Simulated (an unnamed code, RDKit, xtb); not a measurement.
# C5H9GeN: which of the isomers drawn lies lowest?

A sample of isomers of C5H9GeN is drawn. Aim: find which of them has the lowest free energy at 298.15 K, then its properties. The sample is small against all isomers, and the most stable one of this formula need not be in it.

Plan: many cheap relaxations first (GFN2-xTB), then density-functional screening, relaxation at PBE0-D3(BJ)/def2-SVP, vibrations (at GFN2-xTB) and a final energy. The numbers are computed, not measured.

### Step 1. Candidates

Isomers were taken from a list of plausible structures; this is a sample, not all of them. That gives 14 candidates.

| label | SMILES | spin |
| --- | --- | --- |
| c045 | [CH3][GeH2]/[C](C)=C\C#N | singlet |
| c098 | C[C@@H]1C[C@@H](C#N)[GeH2]1 | singlet |
| c140 | C=CC[C@H]([GeH3])C#N | singlet |
| c279 | N#C[C@@H]1C[CH2][GeH2][CH2]1 | singlet |
| c513 | C=C=C[C@H]1C[NH][GeH2]1 | singlet |
| c524 | C#C[C@H](C=C)[GeH2][NH2] | singlet |
| c575 | C#C[C@H]1[CH2][Ge@@H]([NH2])[CH2]1 | singlet |
| c768 | N=C[C@@H]1C=C[CH2][GeH2]1 | singlet |
| c805 | C=[C]1[GeH2][CH]=C1CN | singlet |
| c806 | N#C[C@@H]1CC[CH2][GeH2]1 | singlet |
| c873 | N#C[CH2][GeH]1[CH2]C[CH2]1 | singlet |
| c917 | [GeH3][CH2][C@@H]1C=CC=N1 | singlet |
| c955 | C=N[C@@H]1C=C[CH2][GeH2]1 | singlet |
| c984 | [CH3][GeH2][n]1cccc1 | singlet |

Candidates are built by distance geometry, with a force field where one applies, in up to four conformers (letters a to d).

**Question.** With final energies at CCSD(T)/def2-SVP + MP2/def2-TZVPP - MP2/def2-SVP, which structure will this search put lowest in free energy, and by what margin?

| quantity | value |
| --- | --- |
| lowest structure found | [CH3][GeH2][n]1cccc1, singlet |
| next finalist | N#C[C@@H]1CC[CH2][GeH2]1, singlet, 7.1 kcal/mol higher in G |
| share at equilibrium, among the finalists | 100.0 % |

The lowest structure found is `[CH3][GeH2][n]1cccc1`. Among the finalists first place is clear (7.1 kcal/mol); structures outside the list aren't covered. GFN2-xTB, r2SCAN-D4/def2-SVP, PBE0-D3(BJ)/def2-SVP, HF/def2-SVP and MP2/def2-SVP already put its bonding pattern lowest among the structures in one piece; HF/STO-3G favours the singlet N#C[C@@H]1CC[CH2][GeH2]1 (c806a, not a finalist). One minimum inside the window was never screened. The search is not exhaustive (a finite list of starts, one conformer a finalist), so a lower isomer can't be ruled out. Only 14 drawn patterns were tried, so whole families of isomers are missing, and the result ranks this sample alone. The lowest isomer need not be the one that is made and kept in a bottle, which depends on barriers.

Hardware: 63 of the runs behind this (inputs of 16 atoms), on 4 threads of Arm Neoverse V1. One program was a development build of the unnamed code.
